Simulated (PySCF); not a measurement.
# C2H9BSSi: core binding energies at several levels of theory, part 2 of 4

PySCF 2.14.0. Atoms count from 0. Earlier steps stand in the parts before.

## Step 5: Core holes by ΔSCF: PBE0, X2C

Job settings and geometry (Å):

```
{"job": {"kind": "xps", "xc": "PBE0"}, "charge": 0, "multiplicity": 1}
B     -0.762342     1.395250    -0.078465
Si    -0.559425    -0.188572     1.059145
C     -1.658345    -1.705960     1.013382
S      0.509347     0.066263    -0.926553
C      2.141322     0.656972    -0.394510
H     -0.186184     2.428381     0.173449
H     -1.767168     1.409152    -0.755027
H      0.551247    -0.373762     2.044746
H     -2.299117    -1.688325     0.119669
H     -2.316654    -1.704453     1.897650
H     -1.074614    -2.638057     1.022127
H      2.497667     1.377273    -1.143176
H      2.074429     1.155232     0.581574
H      2.831819    -0.194754    -0.336924
```

With the program's defaults for keys left out, this is: delta-SCF UKS PBE0, pcX-2 on the ionised atom, pcseg-1 elsewhere, spin-free X2C.

The program printed:

```text
ground state, core basis on atom 0 (B), 154 functions
  cycle   1  E = -795.24716637  |g| = 3.66e-01
  cycle   2  E = -795.24191436  |g| = 3.87e-01
  cycle   3  E = -795.29081834  |g| = 3.32e-02
  cycle   4  E = -795.29109170  |g| = 1.65e-02
  cycle   5  E = -795.29116587  |g| = 4.61e-03
  cycle   6  E = -795.29117153  |g| = 5.02e-04
  cycle   7  E = -795.29117256  |g| = 1.46e-04
  E(ground) = -795.29064813 Eh
hole in B 1s of atom 0
  cycle   1  E = -787.72546281  |g| = 1.18e+00
  cycle   2  E = -787.04793044  |g| = 1.52e+00
  cycle   3  E = -788.11715708  |g| = 3.03e-01
  cycle   4  E = -788.16204707  |g| = 1.37e-01
  cycle   5  E = -788.17391772  |g| = 3.02e-02
  cycle   6  E = -788.17451903  |g| = 7.21e-03
  cycle   7  E = -788.17456093  |g| = 2.70e-03
  cycle   8  E = -788.17457291  |g| = 1.50e-03
  cycle   9  E = -788.17457956  |g| = 6.49e-04
  cycle  10  E = -788.17457896  |g| = 2.30e-04
  E(ion) = -788.17408218 Eh   <S^2> = 0.7739   hole on atom = 1.000   binding energy = 193.652 eV
ground state, core basis on atom 1 (Si), 165 functions
  cycle   1  E = -795.36337881  |g| = 2.08e-01
  cycle   2  E = -795.36342206  |g| = 2.36e-02
  cycle   3  E = -795.36341641  |g| = 1.84e-02
  cycle   4  E = -795.36348937  |g| = 3.59e-03
  cycle   5  E = -795.36349194  |g| = 4.73e-04
  E(ground) = -795.36343060 Eh
hole in Si 1s of atom 1
  cycle   1  E = -726.50247902  |g| = 4.39e+00
  cycle   2  E = -726.60385857  |g| = 2.06e+00
  cycle   3  E = -727.12423658  |g| = 8.27e-01
  cycle   4  E = -727.51267492  |g| = 3.44e-01
  cycle   5  E = -727.59044421  |g| = 9.11e-02
  cycle   6  E = -727.59540331  |g| = 2.87e-02
  cycle   7  E = -727.59588772  |g| = 5.93e-03
  cycle   8  E = -727.59590747  |g| = 1.63e-03
  cycle   9  E = -727.59590887  |g| = 5.68e-04
  cycle  10  E = -727.59590960  |g| = 2.17e-04
  E(ion) = -727.59586632 Eh   <S^2> = 0.7524   hole on atom = 1.000   binding energy = 1844.049 eV
hole in Si 2p of atom 1
  cycle   1  E = -791.11024494  |g| = 1.23e+00
  cycle   2  E = -790.92414782  |g| = 1.13e+00
  cycle   3  E = -791.38015560  |g| = 3.16e-01
  cycle   4  E = -791.44572723  |g| = 1.02e-01
  cycle   5  E = -791.45199755  |g| = 3.57e-02
  cycle   6  E = -791.45281178  |g| = 5.41e-03
  cycle   7  E = -791.45283298  |g| = 1.91e-03
  cycle   8  E = -791.45283954  |g| = 1.05e-03
  cycle   9  E = -791.45284207  |g| = 5.49e-04
  cycle  10  E = -791.45284251  |g| = 2.15e-04
  E(ion) = -791.45276593 Eh   <S^2> = 0.7589   hole on atom = 1.002   binding energy = 106.415 eV
  2p3/2 = 106.095 eV   2p1/2 = 106.726 eV
ground state, core basis on atom 2 (C), 154 functions
  cycle   1  E = -795.29636641  |g| = 5.74e-02
  cycle   2  E = -795.29635950  |g| = 1.16e-02
  cycle   3  E = -795.29634594  |g| = 1.33e-02
  cycle   4  E = -795.29639920  |g| = 6.99e-04
  cycle   5  E = -795.29639886  |g| = 1.13e-04
  E(ground) = -795.29618169 Eh
hole in C 1s of atom 2
  cycle   1  E = -784.07660871  |g| = 1.51e+00
  cycle   2  E = -783.69940805  |g| = 1.59e+00
  cycle   3  E = -784.60814142  |g| = 2.63e-01
  cycle   4  E = -784.63407153  |g| = 1.08e-01
  cycle   5  E = -784.64211934  |g| = 2.33e-02
  cycle   6  E = -784.64246746  |g| = 5.87e-03
  cycle   7  E = -784.64249046  |g| = 2.34e-03
  cycle   8  E = -784.64249541  |g| = 8.08e-04
  cycle   9  E = -784.64249585  |g| = 2.94e-04
  E(ion) = -784.64225568 Eh   <S^2> = 0.7631   hole on atom = 1.000   binding energy = 289.908 eV
ground state, core basis on atom 3 (S), 165 functions
  cycle   1  E = -795.43479590  |g| = 2.76e-01
  cycle   2  E = -795.43483521  |g| = 3.44e-02
  cycle   3  E = -795.43477824  |g| = 3.17e-02
  cycle   4  E = -795.43502483  |g| = 4.62e-03
  cycle   5  E = -795.43503312  |g| = 9.62e-04
  cycle   6  E = -795.43503252  |g| = 8.23e-05
  E(ground) = -795.43492172 Eh
hole in S 1s of atom 3
  cycle   1  E = -703.27848251  |g| = 5.14e+00
  cycle   2  E = -703.53829369  |g| = 2.16e+00
  cycle   3  E = -704.00678442  |g| = 9.50e-01
  cycle   4  E = -704.45896204  |g| = 2.70e-01
  cycle   5  E = -704.50025008  |g| = 4.82e-02
  cycle   6  E = -704.50123670  |g| = 2.14e-02
  cycle   7  E = -704.50146556  |g| = 3.67e-03
  cycle   8  E = -704.50147377  |g| = 9.27e-04
  cycle   9  E = -704.50147466  |g| = 2.44e-04
  E(ion) = -704.50133851 Eh   <S^2> = 0.7518   hole on atom = 1.000   binding energy = 2474.429 eV
hole in S 2p of atom 3
  cycle   1  E = -788.76427707  |g| = 1.52e+00
  cycle   2  E = -788.62203753  |g| = 1.29e+00
  cycle   3  E = -789.17005562  |g| = 2.53e-01
  cycle   4  E = -789.20694575  |g| = 8.39e-02
  cycle   5  E = -789.21067724  |g| = 2.32e-02
  cycle   6  E = -789.21096072  |g| = 2.74e-03
  cycle   7  E = -789.21096417  |g| = 1.38e-03
  cycle   8  E = -789.21096494  |g| = 4.47e-04
  E(ion) = -789.21086234 Eh   <S^2> = 0.7538   hole on atom = 1.001   binding energy = 169.365 eV
  2p3/2 = 168.874 eV   2p1/2 = 170.093 eV
ground state, core basis on atom 4 (C), 154 functions
  cycle   1  E = -795.29700883  |g| = 5.83e-02
  cycle   2  E = -795.29698942  |g| = 1.72e-02
  cycle   3  E = -795.29698405  |g| = 1.77e-02
  cycle   4  E = -795.29707174  |g| = 1.01e-03
  cycle   5  E = -795.29707282  |g| = 1.52e-04
  E(ground) = -795.29664678 Eh
hole in C 1s of atom 4
  cycle   1  E = -784.03440994  |g| = 1.51e+00
  cycle   2  E = -783.42269720  |g| = 1.76e+00
  cycle   3  E = -784.55231052  |g| = 3.12e-01
  cycle   4  E = -784.59313144  |g| = 1.14e-01
  cycle   5  E = -784.60125332  |g| = 2.82e-02
  cycle   6  E = -784.60174596  |g| = 5.69e-03
  cycle   7  E = -784.60177178  |g| = 2.28e-03
  cycle   8  E = -784.60177782  |g| = 1.15e-03
  cycle   9  E = -784.60177988  |g| = 4.35e-04
  E(ion) = -784.60138051 Eh   <S^2> = 0.7662   hole on atom = 1.000   binding energy = 291.033 eV
```

Wall time 55 s (1 thread of Arm Neoverse V1, shared host); peak memory 0.65 GiB.

The holes in one table. −ε is the ground-state orbital energy:

| hole | stands for | ΔSCF (eV; 2p as the shell's mean) | −ε (eV) | ⟨S²⟩ |
| --- | --- | --- | --- | --- |
| B1s on B0 | B0 | 193.65 | 183.8 | 0.774 |
| Si1s on Si1 | Si1 | 1844.05 | 1806.8 | 0.752 |
| Si2p on Si1 | Si1 | 106.31 | 99.6 | 0.759 |
| C1s on C2 | C2 | 289.91 | 278.3 | 0.763 |
| S1s on S3 | S3 | 2474.43 | 2430.4 | 0.752 |
| S2p on S3 | S3 | 169.28 | 162.0 | 0.754 |
| C1s on C4 | C4 | 291.03 | 279.5 | 0.766 |

With the spin-orbit splitting: Si1 2p3/2 106.10, 2p1/2 106.73 eV; S3 2p3/2 168.87, 2p1/2 170.09 eV. The table gives each 2p level as the mean over the whole 2p shell (two parts 2p3/2, one part 2p1/2), which differs a little from the single hole in the log.

## Step 6: Core holes by ΔSCF: PBE, X2C

The job, as its differences from that of step 5:

```diff
@@ -1,2 +1,2 @@
-{"job": {"kind": "xps", "xc": "PBE0"}, "charge": 0, "multiplicity": 1}
+{"job": {"kind": "xps", "xc": "PBE"}, "charge": 0, "multiplicity": 1}
 B     -0.762342     1.395250    -0.078465
```

Method: delta-SCF UKS PBE, pcX-2 on the ionised atom, pcseg-1 elsewhere, spin-free X2C.

The program printed:

```text
ground state, core basis on atom 0 (B), 154 functions
  cycle   1  E = -795.11286788  |g| = 5.52e-01
  cycle   2  E = -794.97673135  |g| = 8.26e-01
  cycle   3  E = -795.20965376  |g| = 7.05e-02
  cycle   4  E = -795.21101439  |g| = 3.82e-02
  cycle   5  E = -795.21142072  |g| = 1.29e-02
  cycle   6  E = -795.21147653  |g| = 1.43e-03
  cycle   7  E = -795.21147607  |g| = 6.11e-04
  cycle   8  E = -795.21147706  |g| = 2.77e-04
  E(ground) = -795.21082048 Eh
hole in B 1s of atom 0
  cycle   1  E = -787.65645182  |g| = 1.19e+00
  cycle   2  E = -786.20879834  |g| = 1.94e+00
  cycle   3  E = -788.00897621  |g| = 3.91e-01
  cycle   4  E = -788.05322479  |g| = 2.85e-01
  cycle   5  E = -788.10426363  |g| = 7.47e-02
  cycle   6  E = -788.10794028  |g| = 2.01e-02
  cycle   7  E = -788.10818122  |g| = 6.46e-03
  cycle   8  E = -788.10820204  |g| = 2.22e-03
  cycle   9  E = -788.10820627  |g| = 5.97e-04
  cycle  10  E = -788.10820618  |g| = 3.21e-04
  E(ion) = -788.10758307 Eh   <S^2> = 0.7695   hole on atom = 1.000   binding energy = 193.289 eV
ground state, core basis on atom 1 (Si), 165 functions
  cycle   1  E = -795.28406533  |g| = 2.66e-01
  cycle   2  E = -795.28404590  |g| = 4.02e-02
  cycle   3  E = -795.28380946  |g| = 4.14e-02
  cycle   4  E = -795.28419252  |g| = 1.27e-02
  cycle   5  E = -795.28424949  |g| = 1.99e-03
  cycle   6  E = -795.28425278  |g| = 2.09e-04
  E(ground) = -795.28420585 Eh
hole in Si 1s of atom 1
  cycle   1  E = -726.45791280  |g| = 4.42e+00
  cycle   2  E = -725.70977406  |g| = 2.60e+00
  cycle   3  E = -726.37468600  |g| = 1.24e+00
  cycle   4  E = -727.29423240  |g| = 6.10e-01
  cycle   5  E = -727.51141035  |g| = 2.63e-01
  cycle   6  E = -727.55289731  |g| = 1.04e-01
  cycle   7  E = -727.55962340  |g| = 2.60e-02
  cycle   8  E = -727.55999125  |g| = 8.10e-03
  cycle   9  E = -727.56002733  |g| = 2.66e-03
  cycle  10  E = -727.56003109  |g| = 6.53e-04
  cycle  11  E = -727.56003276  |g| = 1.70e-04
  E(ion) = -727.56001974 Eh   <S^2> = 0.7518   hole on atom = 1.000   binding energy = 1842.869 eV
hole in Si 2p of atom 1
  cycle   1  E = -791.04111395  |g| = 1.23e+00
  cycle   2  E = -790.28057323  |g| = 1.56e+00
  cycle   3  E = -791.18625254  |g| = 5.03e-01
  cycle   4  E = -791.34818214  |g| = 2.32e-01
  cycle   5  E = -791.37982365  |g| = 1.01e-01
  cycle   6  E = -791.38629578  |g| = 1.95e-02
  cycle   7  E = -791.38649026  |g| = 7.20e-03
  cycle   8  E = -791.38651855  |g| = 2.67e-03
  cycle   9  E = -791.38652219  |g| = 5.92e-04
  cycle  10  E = -791.38652244  |g| = 2.55e-04
  E(ion) = -791.38646485 Eh   <S^2> = 0.7543   hole on atom = 1.002   binding energy = 106.063 eV
  2p3/2 = 105.723 eV   2p1/2 = 106.367 eV
ground state, core basis on atom 2 (C), 154 functions
  cycle   1  E = -795.21675359  |g| = 7.24e-02
  cycle   2  E = -795.21661116  |g| = 2.59e-02
  cycle   3  E = -795.21635915  |g| = 3.72e-02
  cycle   4  E = -795.21682964  |g| = 3.32e-03
  cycle   5  E = -795.21683465  |g| = 5.21e-04
  cycle   6  E = -795.21683414  |g| = 1.45e-04
  E(ground) = -795.21657305 Eh
hole in C 1s of atom 2
  cycle   1  E = -784.00932327  |g| = 1.52e+00
  cycle   2  E = -782.91811622  |g| = 2.05e+00
  cycle   3  E = -784.47204824  |g| = 4.11e-01
  cycle   4  E = -784.48447506  |g| = 3.45e-01
  cycle   5  E = -784.57385928  |g| = 6.78e-02
  cycle   6  E = -784.57640499  |g| = 2.91e-02
  cycle   7  E = -784.57696770  |g| = 6.82e-03
  cycle   8  E = -784.57699934  |g| = 1.74e-03
  cycle   9  E = -784.57700091  |g| = 6.16e-04
  cycle  10  E = -784.57700095  |g| = 2.93e-04
  E(ion) = -784.57671025 Eh   <S^2> = 0.7607   hole on atom = 1.000   binding energy = 289.525 eV
ground state, core basis on atom 3 (S), 165 functions
  cycle   1  E = -795.35579577  |g| = 3.53e-01
  cycle   2  E = -795.35565774  |g| = 5.35e-02
  cycle   3  E = -795.35498791  |g| = 6.53e-02
  cycle   4  E = -795.35607070  |g| = 1.38e-02
  cycle   5  E = -795.35613635  |g| = 3.95e-03
  cycle   6  E = -795.35614109  |g| = 4.57e-04
  E(ground) = -795.35598993 Eh
hole in S 1s of atom 3
  cycle   1  E = -703.23990111  |g| = 5.18e+00
  cycle   2  E = -702.42087467  |g| = 2.79e+00
  cycle   3  E = -701.37883914  |g| = 2.04e+00
  cycle   4  E = -704.34512837  |g| = 4.23e-01
  cycle   5  E = -704.44588633  |g| = 2.00e-01
  cycle   6  E = -704.46718524  |g| = 7.30e-02
  cycle   7  E = -704.47017413  |g| = 1.62e-02
  cycle   8  E = -704.47032892  |g| = 5.73e-03
  cycle   9  E = -704.47034564  |g| = 1.31e-03
  cycle  10  E = -704.47034603  |g| = 3.11e-04
  E(ion) = -704.47017536 Eh   <S^2> = 0.7514   hole on atom = 1.000   binding energy = 2473.129 eV
hole in S 2p of atom 3
  cycle   1  E = -788.69572652  |g| = 1.53e+00
  cycle   2  E = -787.77847958  |g| = 1.83e+00
  cycle   3  E = -788.96199113  |g| = 5.14e-01
  cycle   4  E = -789.11792348  |g| = 2.07e-01
  cycle   5  E = -789.13899807  |g| = 9.59e-02
  cycle   6  E = -789.14395613  |g| = 1.54e-02
  cycle   7  E = -789.14406977  |g| = 7.74e-03
  cycle   8  E = -789.14410328  |g| = 1.78e-03
  cycle   9  E = -789.14410468  |g| = 5.91e-04
  cycle  10  E = -789.14410366  |g| = 2.20e-04
  E(ion) = -789.14397306 Eh   <S^2> = 0.7522   hole on atom = 1.001   binding energy = 169.038 eV
  2p3/2 = 168.522 eV   2p1/2 = 169.755 eV
ground state, core basis on atom 4 (C), 154 functions
  cycle   1  E = -795.21738407  |g| = 7.21e-02
  cycle   2  E = -795.21729032  |g| = 2.35e-02
  cycle   3  E = -795.21710610  |g| = 3.44e-02
  cycle   4  E = -795.21744179  |g| = 2.56e-03
  cycle   5  E = -795.21744236  |g| = 4.03e-04
  E(ground) = -795.21691333 Eh
hole in C 1s of atom 4
  cycle   1  E = -783.96840274  |g| = 1.52e+00
  cycle   2  E = -781.56851734  |g| = 2.45e+00
  cycle   3  E = -784.13764956  |g| = 7.60e-01
  cycle   4  E = -784.41809482  |g| = 4.16e-01
  cycle   5  E = -784.52959407  |g| = 1.15e-01
  cycle   6  E = -784.53634152  |g| = 3.75e-02
  cycle   7  E = -784.53720911  |g| = 9.81e-03
  cycle   8  E = -784.53726868  |g| = 2.55e-03
  cycle   9  E = -784.53727471  |g| = 7.80e-04
  cycle  10  E = -784.53727528  |g| = 3.33e-04
  E(ion) = -784.53677679 Eh   <S^2> = 0.7630   hole on atom = 1.000   binding energy = 290.621 eV
```

It took 30 s on 1 thread of Arm Neoverse V1, shared host; peak memory 0.63 GiB.

Binding energies by hole, beside the orbital energy of the ground state; the difference holds orbital relaxation and, for a density functional, its self-interaction error:

| hole | stands for | ΔSCF (eV; 2p as the shell's mean) | −ε (eV) | ⟨S²⟩ |
| --- | --- | --- | --- | --- |
| B1s on B0 | B0 | 193.29 | 176.2 | 0.770 |
| Si1s on Si1 | Si1 | 1842.87 | 1783.5 | 0.752 |
| Si2p on Si1 | Si1 | 105.94 | 94.1 | 0.754 |
| C1s on C2 | C2 | 289.53 | 269.1 | 0.761 |
| S1s on S3 | S3 | 2473.13 | 2403.6 | 0.751 |
| S2p on S3 | S3 | 168.93 | 155.4 | 0.752 |
| C1s on C4 | C4 | 290.62 | 270.2 | 0.763 |

With the spin-orbit splitting: Si1 2p3/2 105.72, 2p1/2 106.37 eV; S3 2p3/2 168.52, 2p1/2 169.75 eV. The table gives each 2p level as the mean over the whole 2p shell (two parts 2p3/2, one part 2p1/2), which differs a little from the single hole in the log.

(Continued in part 3 of 4.)
